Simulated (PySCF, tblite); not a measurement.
# C2H8BrGeSi radical: geometry, infrared bands and EPR parameters

Aim: predict the infrared bands and EPR parameters of C2H8BrGeSi radical (`[SiH3][C@@H]([GeH3])[CH]Br`).

Computed with tblite 0.8.0 and PySCF 2.14.0, with density-fitted response routines of our own, on a single molecule in the gas phase. Atoms are numbered from 0 throughout.

## Step 1: The molecule as given

13 atoms, charge 0, multiplicity 2; geometry from: force field or distance geometry start.

Bonds of the start (Å): Si0–C1 1.90, C1–Ge2 1.94, C1–C3 1.51, C3–Br4 1.94, Si0–H5 1.47, Si0–H6 1.45, Si0–H7 1.47, C1–H8 1.10, Ge2–H9 1.54, Ge2–H10 1.57, Ge2–H11 1.55, C3–H12 1.08.

## Step 2: Optimising the geometry with GFN2-xTB

The job: settings as JSON, then the geometry in Å.

```
{"job": {"kind": "relax", "xc": "GFN2-xTB", "basis": "xTB"}, "charge": 0, "multiplicity": 2}
Si     1.513700    -0.652600     0.541700
C      0.177100    -0.016500    -0.649900
Ge    -1.561800    -0.519500     0.037900
C      0.334700     1.476900    -0.803700
Br     0.031600     2.439100     0.852800
H      1.485900    -2.118700     0.573500
H      1.276400    -0.012200     1.823900
H      2.799200    -0.162600     0.017000
H      0.377000    -0.489600    -1.619500
H     -1.555700    -1.914300     0.698200
H     -1.988300     0.474800     1.174600
H     -2.650100    -0.407300    -1.056400
H     -0.243900     1.903100    -1.607900
```

Launch:

```console
$ OMP_NUM_THREADS=1 python probes_run.py task.json out
```

One launch serves the whole session: the jobs run in the order shown.

The program printed:

```text
step      E/eV     max force
  0    -435.39066    1.903
  1    -435.52712    1.052
  2    -435.61069    0.631
  3    -435.63527    0.528
  4    -435.66308    0.506
  5    -435.68670    0.386
  6    -435.70170    0.350
  7    -435.70911    0.291
  8    -435.71867    0.357
  9    -435.72946    0.388
 10    -435.73834    0.267
 11    -435.74293    0.136
 12    -435.74512    0.142
 13    -435.74692    0.159
 14    -435.74916    0.143
 15    -435.75142    0.127
 16    -435.75325    0.103
 17    -435.75465    0.108
 18    -435.75594    0.094
 19    -435.75714    0.087
 20    -435.75806    0.071
 21    -435.75870    0.057
 22    -435.75924    0.054
 23    -435.75985    0.075
 24    -435.76056    0.084
 25    -435.76135    0.073
 26    -435.76214    0.091
 27    -435.76280    0.090
 28    -435.76329    0.055
 29    -435.76363    0.043
 30    -435.76396    0.051
 31    -435.76440    0.089
 32    -435.76499    0.105
 33    -435.76562    0.083
 34    -435.76616    0.055
 35    -435.76661    0.069
 36    -435.76707    0.070
 37    -435.76769    0.073
 38    -435.76849    0.086
 39    -435.76932    0.068
 40    -435.77000    0.071
 41    -435.77063    0.082
 42    -435.77145    0.087
 43    -435.77243    0.111
 44    -435.77325    0.125
 45    -435.77371    0.162
 46    -435.77434    0.065
 47    -435.77487    0.051
 48    -435.77604    0.069
 49    -435.77830    0.168
 50    -435.77872    0.438
 51    -435.78160    0.107
 52    -435.78273    0.068
 53    -435.78357    0.232
 54    -435.78443    0.081
 55    -435.78520    0.083
 56    -435.78704    0.085
 57    -435.78776    0.071
 58    -435.78855    0.065
 59    -435.78899    0.124
 60    -435.78929    0.064
 61    -435.78954    0.047
 62    -435.78982    0.034
 63    -435.79009    0.045
 64    -435.79080    0.079
 65    -435.79173    0.096
 66    -435.79276    0.099
 67    -435.79349    0.068
 68    -435.79404    0.061
 69    -435.79463    0.058
 70    -435.79565    0.063
 71    -435.79733    0.103
 72    -435.79926    0.139
 73    -435.80096    0.088
 74    -435.80011    0.269
 75    -435.80273    0.088
 76    -435.80330    0.097
 77    -435.80474    0.089
 78    -435.80553    0.109
 79    -435.80601    0.068
 80    -435.80634    0.046
 81    -435.80682    0.049
 82    -435.80760    0.061
 83    -435.80847    0.074
 84    -435.80908    0.073
 85    -435.80943    0.043
 86    -435.80973    0.046
 87    -435.81003    0.047
 88    -435.81055    0.058
 89    -435.81125    0.050
 90    -435.81196    0.044
 91    -435.81242    0.046
 92    -435.81267    0.054
 93    -435.81287    0.051
 94    -435.81328    0.058
 95    -435.81392    0.062
 96    -435.81471    0.089
 97    -435.81557    0.086
 98    -435.81629    0.081
 99    -435.81676    0.072
100    -435.81708    0.060
101    -435.81735    0.045
102    -435.81761    0.040
103    -435.81788    0.045
104    -435.81818    0.044
105    -435.81854    0.056
106    -435.81898    0.073
107    -435.81949    0.061
108    -435.81988    0.032
109    -435.82005    0.021
110    -435.82012    0.020
111    -435.82018    0.020
112    -435.82028    0.022
113    -435.82045    0.032
114    -435.82073    0.050
115    -435.82101    0.050
116    -435.82120    0.042
117    -435.82133    0.026
118    -435.82146    0.029
119    -435.82166    0.032
120    -435.82189    0.025
121    -435.82209    0.032
122    -435.82222    0.022
123    -435.82233    0.018
124    -435.82236    0.016
125    -435.82238    0.017
126    -435.82241    0.016
127    -435.82243    0.014
128    -435.82246    0.014
129    -435.82247    0.009
```

Step by step: (not every step is listed)

```csv
step,energy from step 0 (eV),largest force (eV/Å)
0,0.0000,1.9030
1,-0.1365,1.0521
2,-0.2200,0.6308
3,-0.2446,0.5279
4,-0.2724,0.5060
5,-0.2960,0.3865
6,-0.3110,0.3496
7,-0.3184,0.2907
8,-0.3280,0.3572
19,-0.3665,0.0870
30,-0.3733,0.0507
41,-0.3800,0.0819
52,-0.3921,0.0679
63,-0.3994,0.0455
74,-0.4094,0.2692
85,-0.4188,0.0430
96,-0.4240,0.0892
107,-0.4288,0.0614
118,-0.4308,0.0286
124,-0.4317,0.0163
125,-0.4317,0.0173
126,-0.4317,0.0159
127,-0.4318,0.0139
128,-0.4318,0.0145
129,-0.4318,0.0086
```

Distances of close pairs at the start and the end, largest changes first:

```csv
bond,before (Å),after (Å),change (Å)
Ge2–H10,1.569,1.493,-0.076
C3–Br4,1.940,1.868,-0.072
C1–C3,1.510,1.451,-0.058
C1–Ge2,1.936,1.987,+0.050
Ge2–H11,1.547,1.498,-0.050
Ge2–H9,1.543,1.499,-0.044
Si0–C1,1.900,1.943,+0.042
Si0–H7,1.472,1.463,-0.009
```

The final coordinates are the input of the step that follows.

## Step 3: Harmonic vibrations with GFN2-xTB

The job: settings as JSON, then the geometry in Å.

```
{"job": {"kind": "ir", "xc": "GFN2-xTB", "basis": "xTB"}, "charge": 0, "multiplicity": 2}
Si     1.540244    -0.541023     0.554049
C      0.097437    -0.018815    -0.637518
Ge    -1.634648    -0.569078     0.165077
C      0.138821     1.408773    -0.894181
Br    -0.573060     2.573323     0.381047
H      1.460550    -1.986082     0.762793
H      1.366253     0.191551     1.806506
H      2.786093    -0.160417    -0.112121
H      0.262105    -0.554957    -1.577099
H     -1.795280    -2.052622     0.021969
H     -1.718070    -0.249463     1.621574
H     -2.776727     0.099112    -0.536732
H      0.841894     1.860185    -1.573093
```

The program printed:

```text
mode    cm-1     km/mol
  1      56.7      0.81
  2      92.7      0.47
  3     133.2      0.08
  4     138.0      0.09
  5     169.5      0.37
  6     218.0      0.77
  7     345.2     15.69
  8     387.1     48.19
  9     448.7     17.20
 10     479.9     18.62
 11     504.1      5.21
 12     557.2     89.94
 13     599.2    106.20
 14     682.0    125.46
 15     714.5     66.83
 16     753.7    179.72
 17     764.3    399.08
 18     770.4    120.33
 19     783.0    302.78
 20     847.9     99.88
 21     866.2    112.76
 22    1022.5     36.39
 23    1103.1      9.57
 24    1206.3     63.01
 25    1225.8     58.53
 26    1965.8    112.75
 27    2051.2    438.15
 28    2073.6    371.21
 29    2269.1    183.63
 30    2275.3    348.38
 31    2286.8    282.90
 32    2905.5     28.29
 33    3082.3     18.57
```

Hardware: 1 thread of Arm Neoverse V2, shared host.

Which atoms move in the most intense modes:

```
cm⁻¹  km/mol                                atoms
 754   179.7            H5 33 %, H6 25 %, H7 21 %
 764   399.1  H7 32 %, H5 27 %, H11 12 %, H9 12 %
 783   302.8  H7 18 %, H11 17 %, H5 16 %, H6 15 %
2051   438.1                    H9 49 %, H11 49 %
2074   371.2                             H10 80 %
2269   183.6                     H5 76 %, H7 20 %
2275   348.4                     H7 76 %, H5 20 %
2287   282.9                              H6 94 %
```

## Step 4: EPR parameters: B3LYP/def2-TZVP-core+pcH-1

The job, as its differences from that of step 3:

```diff
@@ -1,2 +1,2 @@
-{"job": {"kind": "ir", "xc": "GFN2-xTB", "basis": "xTB"}, "charge": 0, "multiplicity": 2}
+{"job": {"kind": "epr", "basis": "pcH-1"}, "charge": 0, "multiplicity": 2}
 Si     1.540244    -0.541023     0.554049
```

Method: UKS B3LYP, def2-TZVP-core on Br Ge, pcH-1 on C H Si, non-relativistic, mean-field spin-orbit, GIAO.

The program printed:

```text
UKS, coarse grid
  cycle   1  E = -5021.62705792  |g| = 2.05e+00
  cycle   2  E = -5021.59390339  |g| = 1.02e+00
  cycle   3  E = -5021.65862065  |g| = 5.81e-01
  cycle   4  E = -5021.72544254  |g| = 1.19e-01
  cycle   5  E = -5021.73264315  |g| = 3.49e-02
  cycle   6  E = -5021.73313714  |g| = 6.84e-03
  cycle   7  E = -5021.73314789  |g| = 1.99e-03
  cycle   8  E = -5021.73315025  |g| = 1.08e-03
  cycle   9  E = -5021.73315166  |g| = 5.01e-04
UKS, final grid
  cycle   1  E = -5021.73315978  |g| = 4.01e-04
  cycle   2  E = -5021.73315972  |g| = 5.21e-04
  cycle   3  E = -5021.73315984  |g| = 4.99e-05
  cycle   4  E = -5021.73315985  |g| = 3.24e-05
  cycle   5  E = -5021.73315985  |g| = 1.01e-05
E = -5021.73315985 Eh   <S^2> = 0.7546 (exact 0.7500)
g shifts (ppm)      1          2          3
  rmc          -178       -178       -178
  gc             -8         19         34
  oz_so       -3023      15824      24641
  total       -3208      15666      24498
hyperfine (MHz)  atom isotope    a_iso     a_fc   dipolar eigenvalues
    0  29Si    -120.31    -120.51    -23.89     11.24     12.66
    1   13C     -24.76     -24.92     -4.26     -0.73      4.99
    2  73Ge     -18.64     -18.80     -3.08      1.48      1.60
    3   13C     146.54     143.85    -75.54    -73.93    149.47
    4  79Br       5.60      12.95   -127.76    -64.93    192.69
    5    1H      23.64      23.64     -2.26     -0.79      3.05
    6    1H      -3.10      -3.11     -2.61     -1.18      3.80
    7    1H      -4.36      -4.36     -2.80     -1.52      4.32
    8    1H      31.58      31.54     -4.58     -3.75      8.33
    9    1H       4.72       4.70     -1.31     -0.93      2.25
   10    1H      -1.27      -1.28     -1.53     -1.30      2.84
   11    1H       3.46       3.45     -2.30     -1.84      4.14
   12    1H     -46.56     -47.11    -34.42     -1.71     36.13
```

It took 5.2 min on 1 thread of Arm Neoverse V2, shared host; peak memory 1.4 GiB.

Principal g values 1.99911, 2.01799, 2.02682; g(iso) = 2.01464, against 2.00232 for a free electron.

Mean a(iso) over the nuclei that a row names, and the largest dipolar term of the row (other rows stand at the frozen geometry):

| nuclei | isotope | a(iso) (MHz) | a(iso) (G, at g = 2.0023) | largest dipolar term (MHz) |
| --- | --- | --- | --- | --- |
| C3 | 13C | 146.5 | 52.3 | 149.5 |
| Si0 | 29Si | -120.3 | -42.9 | -23.9 |
| H12 | 1H | -46.6 | -16.6 | 36.1 |
| H8 | 1H | 31.6 | 11.3 | 8.3 |
| C1 | 13C | -24.8 | -8.8 | 5.0 |
| Ge2 | 73Ge | -18.6 | -6.6 | -3.1 |
| Br4 | 79Br | 5.6 | 2.0 | 192.7 |
| H5, H6, H7 | 1H | 5.4 | 1.9 | 4.3 |
| H9, H10, H11 | 1H | 2.3 | 0.8 | 4.1 |

Mulliken spin populations:

Si0 0.08; C1 -0.06; Ge2 0.03; C3 0.89; Br4 0.06; H5 0.02; H6 0.00; H7 0.00; H8 0.01; H9 0.00; H10 0.00; H11 0.00; H12 -0.04

In first order the couplings over 0.8 MHz of 1H, 79Br give 256 distinct lines over 42.1 G, if the averaged nuclei exchange fast; the same motion can average rows kept apart here too.

The fields below are evaluated on a grid from the run's orbitals.

ELF in a plane through or near 5 of the atoms.

Values, 10 rows by 14 columns:
```
0.00 0.00 0.00 0.00 0.00 0.00 0.00 0.00 0.00 0.00 0.00 0.00 0.00 0.00
0.00 0.00 0.00 0.00 0.00 0.00 0.01 0.05 0.07 0.02 0.00 0.00 0.00 0.00
0.00 0.00 0.00 0.00 0.07 0.42 0.22 0.20 0.20 0.07 0.00 0.00 0.00 0.00
0.00 0.00 0.00 0.00 0.09 0.72 0.31 0.53 0.23 0.02 0.23 0.58 0.03 0.00
0.00 0.00 0.61 0.81 0.11 0.10 0.75 0.71 0.21 0.44 1.00 1.00 0.66 0.00
0.00 0.06 0.99 1.00 0.91 0.10 0.92 0.79 0.16 0.58 0.44 0.79 0.19 0.00
0.00 0.02 0.68 0.89 0.26 0.33 0.36 0.12 0.25 0.21 0.45 0.09 0.00 0.00
0.00 0.00 0.01 0.06 0.91 1.00 0.98 0.04 0.31 0.91 0.84 0.19 0.00 0.00
0.00 0.00 0.00 0.02 0.81 0.99 0.92 0.03 0.01 0.19 0.12 0.01 0.00 0.00
0.00 0.00 0.00 0.00 0.00 0.02 0.00 0.00 0.00 0.00 0.00 0.00 0.00 0.00
```
The map spans 10.7 Å across and 9.7 Å up, centred on the molecule. Atoms in the plane (x, y in Å): Si0 (-1.5, -0.9), Ge2 (1.7, -0.4), C3 (-0.3, 1.6), H5 (-1.3, -2.2), H7 (-2.8, -0.3).

On the surface of density 0.002 e/bohr³ the electrostatic potential runs from -0.42 V near Br4 to 1.17 V near H5.

The spin density lies nearest to C3 60 %; Br4 14 %; H12 8 %.

## Step 5: What came out

```
                                                                  quantity                  value
                                 strongest single infrared mode (GFN2-xTB)  2051 cm⁻¹, 438 km/mol
                                              zero-point energy (GFN2-xTB)          48.3 kcal/mol
                                                            g(iso) (B3LYP)                2.01464
                                                                      ⟨S²⟩     0.755 (exact 0.75)
                                        largest a(iso) (averaged by class)   13C on C3, 146.5 MHz
potential on the surface of density 0.002 e/bohr³, 1st and 99th percentile     -0.42 V and 1.17 V
```

**Reading.** Relaxing lowered the energy by 0.432 eV in 129 steps; the close pair that moved most is Ge2–H10, from 1.569 to 1.493 Å. All 33 modes are real, so the xTB geometry is a minimum. The strongest single mode, at 2051 cm⁻¹, moves mainly H9 and H11. GFN2-xTB is a fitted tight-binding method: band positions and strengths are rough. Its intensities can rank the bands wrongly. Most of the unpaired spin sits on C3 (0.89 e). The isotropic g lies 12.3 ppt above the free-electron value. The hyperfine terms hold no scalar relativity, which the heavier nuclei need. These values are for one conformer; the search (at its own cheap level) found 2 more, at 0.75, 0.76 kcal/mol, and measured spectra average over such forms.
